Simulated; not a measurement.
# BaHfS3: from a guess to a relaxed structure

The task: take a trial cell of BaHfS3 to zero force and stress.

Program: an electronic-structure code. Level of theory: DFT PBE, scalar-relativistic, plane waves, PAW. These are calculated values, not measurements.

## (1) The starting structure

Symmetry: P4/mbm, No. 127, tetragonal system. The conventional cell has a = 7.241 Å, b = 7.241 Å, c = 5.120 Å, α = 90.00°, β = 90.00°, γ = 90.00°. Around Ba (site symmetry mmm) lie 12 S at 3.42 to 3.83 Å. Hf (site symmetry 4/m) is surrounded by 6 S at 2.56 to 2.58 Å. Around S (site symmetry m2m) lie 2 Hf at 2.58 Å and 2 Ba at 3.42 Å. Around S (site symmetry 4/m) lie 2 Hf at 2.56 Å and 4 Ba at 3.62 Å.

Coordinates:

```
CELL_PARAMETERS angstrom
7.24085 0.00000 0.00000
0.00000 7.24085 0.00000
0.00000 0.00000 5.12006
ATOMIC_POSITIONS crystal
Ba 0.00000 0.50000 0.50000
Ba 0.50000 0.00000 0.50000
Hf 0.50000 0.50000 0.00000
Hf 0.00000 0.00000 0.00000
S 0.77882 0.27882 0.00000
S 0.72118 0.77882 0.00000
S 0.50000 0.50000 0.50000
S 0.22118 0.72118 0.00000
S 0.27882 0.22118 0.00000
S 0.00000 0.00000 0.50000
```

A structure generator made this guess: perovskite family, tilts a0a0c+ (P4/mbm, No. 127). The dimensions are guesses.

## (2) Probe: one point on a coarse mesh

File input.yaml:

```yaml
crystal:
  lattice:
    - [7.2408523, 0.0, 0.0]
    - [0.0, 7.2408523, 0.0]
    - [0.0, 0.0, 5.12005576]
  atoms:
    - { symbol: Ba, position: [0.0, 0.5, 0.5] }
    - { symbol: Ba, position: [0.5, 0.0, 0.5] }
    - { symbol: Hf, position: [0.5, 0.5, 0.0] }
    - { symbol: Hf, position: [0.0, 0.0, 0.0] }
    - { symbol: S, position: [0.77882027, 0.27882027, 0.0] }
    - { symbol: S, position: [0.72117973, 0.77882027, 0.0] }
    - { symbol: S, position: [0.5, 0.5, 0.5] }
    - { symbol: S, position: [0.22117973, 0.72117973, 0.0] }
    - { symbol: S, position: [0.27882027, 0.22117973, 0.0] }
    - { symbol: S, position: [0.0, 0.0, 0.5] }
basis:
  ecutwfc: 420
kpoints:
  mp_grid: { grid: [4, 4, 4] }
hamiltonian:
  xc: pbe
scf:
  occupations: { method: gaussian, width: 0.1 }
  lower_state_search: "off"
output:
  forces: true
  stress: true
  eigenvalues: true
```

Started as:

```console
$ dft run input.yaml --threads 1 --pin off --max-ram 2560MiB --backend cpu --events-out ev --progress --plain --runs-dir out
```

The program printed, shortened:

```text
[...]
SCF converged after 7 iterations
Free energy (F): -48772.274638 eV
[...]
E sigma→0 (E₀):  -48772.274638 eV
Fermi energy:    8.306496 eV
[...]
--- Forces (eV/Å), atoms counted from 1 ---
  atom   1  Ba     0.00000000    -0.00000000     0.00000000
  atom   2  Ba    -0.00000000     0.00000000     0.00000000
  atom   3  Hf     0.00000000     0.00000000     0.00000000
  atom   4  Hf     0.00000000     0.00000000     0.00000000
  atom   5  S      0.06087255     0.06087255     0.00000000
  atom   6  S     -0.06087255     0.06087255     0.00000000
  atom   7  S      0.00000000     0.00000000     0.00000000
  atom   8  S     -0.06087255    -0.06087255     0.00000000
[...]
--- Stress (GPa, compression-positive) ---
       -4.691914       0.000000       0.000000
        0.000000      -4.691914       0.000000
        0.000000       0.000000      -3.928016
  P = ⅓ Tr σ = -4.4373 GPa (-44.373 kbar)
--- Band table (eV; the first three rows and the last of 18) ---
[...]
```

Wall time 20 s (1 thread of Arm Neoverse V2, shared host); peak memory 0.62 GiB.

Read-out: pressure -4.4 GPa, largest force 0.09 eV/Å, gap on this mesh 0.86 eV. A guess like this is first relaxed loosely on the coarse mesh.

(Part 1 of 4 ends here.)
